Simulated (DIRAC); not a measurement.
# CH5GeS− (SMILES C[S][GeH2-]) at M05/cc-pVTZ-DK (X2C-SO, basis special set, uncontracted yes)

Aim: the energy difference between two shapes of CH5GeS− at M05/cc-pVTZ-DK (X2C-SO, basis special set, uncontracted yes), from 2 runs. 

The results are computed with DIRAC 26.1 (patched).

### 1 The molecule

CH5GeS−: 8 atoms, total charge -1, spin state singlet. As SMILES, `C[S][GeH2-]`. Geometry: a GFN2-xTB relaxation, a rough one for these elements and not checked as a minimum. This is one conformer, not always the lowest.

Bond lengths: C1–S2 1.813 Å, S2–Ge3 2.366 Å, C1–H4 1.091 Å, C1–H5 1.089 Å, C1–H6 1.089 Å, Ge3–H7 1.707 Å, Ge3–H8 1.660 Å. Angles: C1–S2–Ge3 93.7°, S2–C1–H4 110.3°, S2–C1–H5 109.5°, S2–C1–H6 108.6°, S2–Ge3–H7 93.5°, S2–Ge3–H8 91.5°, H4–C1–H5 109.2°, H4–C1–H6 109.5°, H5–C1–H6 109.7°, H7–Ge3–H8 87.7°.

### 2 The energy at M05/cc-pVTZ-DK (X2C-SO, basis special set, uncontracted yes)

CH5GeS.xyz

```xyz
8
CH5GeS
C      -0.65717000      1.12304000     -0.35642000
S      -0.74855000     -0.07559000      1.00140000
Ge      0.52229000     -1.70787000     -0.14785000
H      -1.02710000      0.67785000     -1.28065000
H       0.37694000      1.43444000     -0.49776000
H      -1.26819000      1.98644000     -0.09893000
H       1.99963000     -0.89622000      0.12075000
H       0.80215000     -2.54210000      1.25945000
```

dft.inp

```
# energy
**DIRAC
.TITLE
 M05 on CH5GeS
.WAVE FUNCTION
.PROPERTIES
**HAMILTONIAN
.X2C
.DFTAUTO
M05
**INTEGRALS
*READIN
.UNCONTRACT
**WAVE FUNCTION
.SCF
**PROPERTIES
.DIPOLE
**MOLECULE
*BASIS
.DEFAULT
cc-pVTZ-DK
.SPECIAL
C BASIS 6-31G-star
.SPECIAL
S BASIS 6-31G-star
.SPECIAL
H BASIS 6-31G-star
*CHARGE
.CHARGE
 -1
**END OF INPUT
```

Launch:

```bash
$ pam --inp=dft.inp --mol=CH5GeS.xyz --noarch --mw=163 --aw=368
```

What it wrote, shortened:

```text
[...]
   for large components
[...]
 Ordinary (field-free non-relativistic) Hamiltonian integrals not calculated.
[...]
Full group is:  C(1)
Represented as: C1
[...]
* Using the automatic differentiation xc functional:
[...]
   Total charge of atoms =  59
[...]
 * Number of fermion irreps: 1
[...]
It.    1    -1260.962347510      0.00D+00  0.00D+00  0.00D+00               0.26460576s   Atom. scrpot
[...]
It.   20    -2539.399626804     -2.11D-10 -4.91D-07  8.61D-08   DIIS   9   28.52400000s   LL
[...]
* Convergence after   20 iterations.
[...]
                                   TOTAL ENERGY
                                   ------------
   Charge of molecule : -1
   Electronic energy                        :    -2778.6929218184814
   Other contributions to the total energy
   Nuclear repulsion energy                 :      239.2932950145485
[...]
   Total energy                             :    -2539.3996268039327
[...]
  * Closed shell, f = 1.0000
   -403.9301661048  ( 2)       -88.9663490774  ( 2)       -50.9376027003  ( 2)       -45.1808113561  ( 2)       -44.0264900863  ( 2)
    -44.0254718705  ( 2)       -10.0835689362  ( 2)        -7.8433328265  ( 2)        -6.2895006949  ( 2)        -5.7406764662  ( 2)
     -5.6981054206  ( 2)        -5.6923165559  ( 2)        -4.3694119863  ( 2)        -4.2154983450  ( 2)        -4.2118807159  ( 2)
     -0.9863839883  ( 2)        -0.9820525179  ( 2)        -0.9658701364  ( 2)        -0.9626263674  ( 2)        -0.9601310120  ( 2)
[...]
* HOMO - LUMO gap:
    E(LUMO) :     0.18729750 au (symmetry E1 )
  - E(HOMO) :    -0.01015153 au (symmetry E1 )
  ------------------------------------------
    gap     :     0.19744903 au
[...]
* Dipole moment:
          Electronic               Nuclear                  Total
          contribution             contribution             contribution
----------------------------------------------------------------------------
x        -6.55302480 Debye         5.62949470 Debye        -0.92353009 Debye
y        -3.61011619 Debye         5.43275130 Debye         1.82263511 Debye
z       -30.92373864 Debye        31.98132062 Debye         1.05758198 Debye
----------------------------------------------------------------------------
[...]
```

Wall time 9.5 min (1 thread of Arm Neoverse V1, shared host); peak memory 0.14 GiB.

### 3 The distorted shape, same level

mol.xyz

```xyz
8
geometry
C        -0.580555        1.380837       -0.303343
S        -0.699305        0.016969        1.108531
Ge        0.483871       -1.669128       -0.262841
H        -1.056369        0.625558       -1.196750
H         0.377040        1.365817       -0.413141
H        -1.146931        1.907914       -0.209252
H         1.967355       -0.910844        0.154105
H         0.741930       -2.600722        1.263727
```

dft.inp: that of step 2 with these lines changed.

```diff
@@ -1,5 +1,2 @@
-# energy
 **DIRAC
-.TITLE
- M05 on CH5GeS
 .WAVE FUNCTION
@@ -30,2 +27,4 @@
  -1
-**END OF INPUT
+*SYMMETRY
+.NOSYM
+*END OF
```

Launch:

```bash
$ pam --inp=dft.inp --mol=mol.xyz --noarch --mw=163 --aw=368
```

What it wrote, shortened:

```text
[...]
   for large components
[...]
 Ordinary (field-free non-relativistic) Hamiltonian integrals not calculated.
[...]
* Using the automatic differentiation xc functional:
[...]
   Total charge of atoms =  59
[...]
 * Number of fermion irreps: 1
[...]
It.    1    -1268.227427423      0.00D+00  0.00D+00  0.00D+00               0.26341367s   Atom. scrpot
[...]
It.   21    -2539.228829265      4.80D-10  1.74D-07  6.15D-08   DIIS   9   27.88700000s   LL
[...]
* Convergence after   21 iterations.
[...]
                                   TOTAL ENERGY
                                   ------------
   Charge of molecule : -1
   Electronic energy                        :    -2770.8617855955331
   Other contributions to the total energy
   Nuclear repulsion energy                 :      231.6329563300606
[...]
   Total energy                             :    -2539.2288292654725
[...]
  * Closed shell, f = 1.0000
   -403.9450732773  ( 2)       -88.9665074896  ( 2)       -50.9516957414  ( 2)       -45.1949920988  ( 2)       -44.0406539970  ( 2)
    -44.0396428233  ( 2)       -10.0621393789  ( 2)        -7.8409614162  ( 2)        -6.3029570474  ( 2)        -5.7385578777  ( 2)
     -5.6960347797  ( 2)        -5.6899712292  ( 2)        -4.3827430150  ( 2)        -4.2287796798  ( 2)        -4.2252306428  ( 2)
     -0.9993080356  ( 2)        -0.9951408606  ( 2)        -0.9787521261  ( 2)        -0.9756386260  ( 2)        -0.9732642056  ( 2)
[...]
* HOMO - LUMO gap:
    E(LUMO) :     0.17112128 au (symmetry E1 )
  - E(HOMO) :    -0.01882889 au (symmetry E1 )
  ------------------------------------------
    gap     :     0.18995018 au
[...]
* Dipole moment:
          Electronic               Nuclear                  Total
          contribution             contribution             contribution
----------------------------------------------------------------------------
x        -9.05627588 Debye         8.13992858 Debye        -0.91634729 Debye
y       219.00377965 Debye      -213.58817227 Debye         5.41560738 Debye
z       -37.30759642 Debye        34.12299897 Debye        -3.18459745 Debye
----------------------------------------------------------------------------
[...]
```

Run time: 9.8 min. Hardware: 1 thread of Arm Neoverse V1, shared host; peak memory 0.14 GiB.

### 4 Summary of results

At M05/cc-pVTZ-DK (X2C-SO, basis special set, uncontracted yes):

| quantity | value |
| --- | --- |
| first shape: total energy | -2539.39963 Eh |
| first shape: HOMO energy | -0.28 eV |
| first shape: LUMO energy | 5.10 eV |
| first shape: HOMO–LUMO gap (to an unbound level, set by the basis) | 5.37 eV |
| distorted shape: total energy | -2539.22883 Eh |
| distorted shape: HOMO energy | -0.51 eV |
| distorted shape: LUMO energy | 4.66 eV |
| distorted shape: HOMO–LUMO gap (to an unbound level, set by the basis) | 5.17 eV |
| energy change with the atoms displaced | 4.648 eV |

In words: With the atoms displaced the energy rises by 4.65 eV (448 kJ/mol). The first shape isn't relaxed at this level, so the change isn't measured from a minimum.
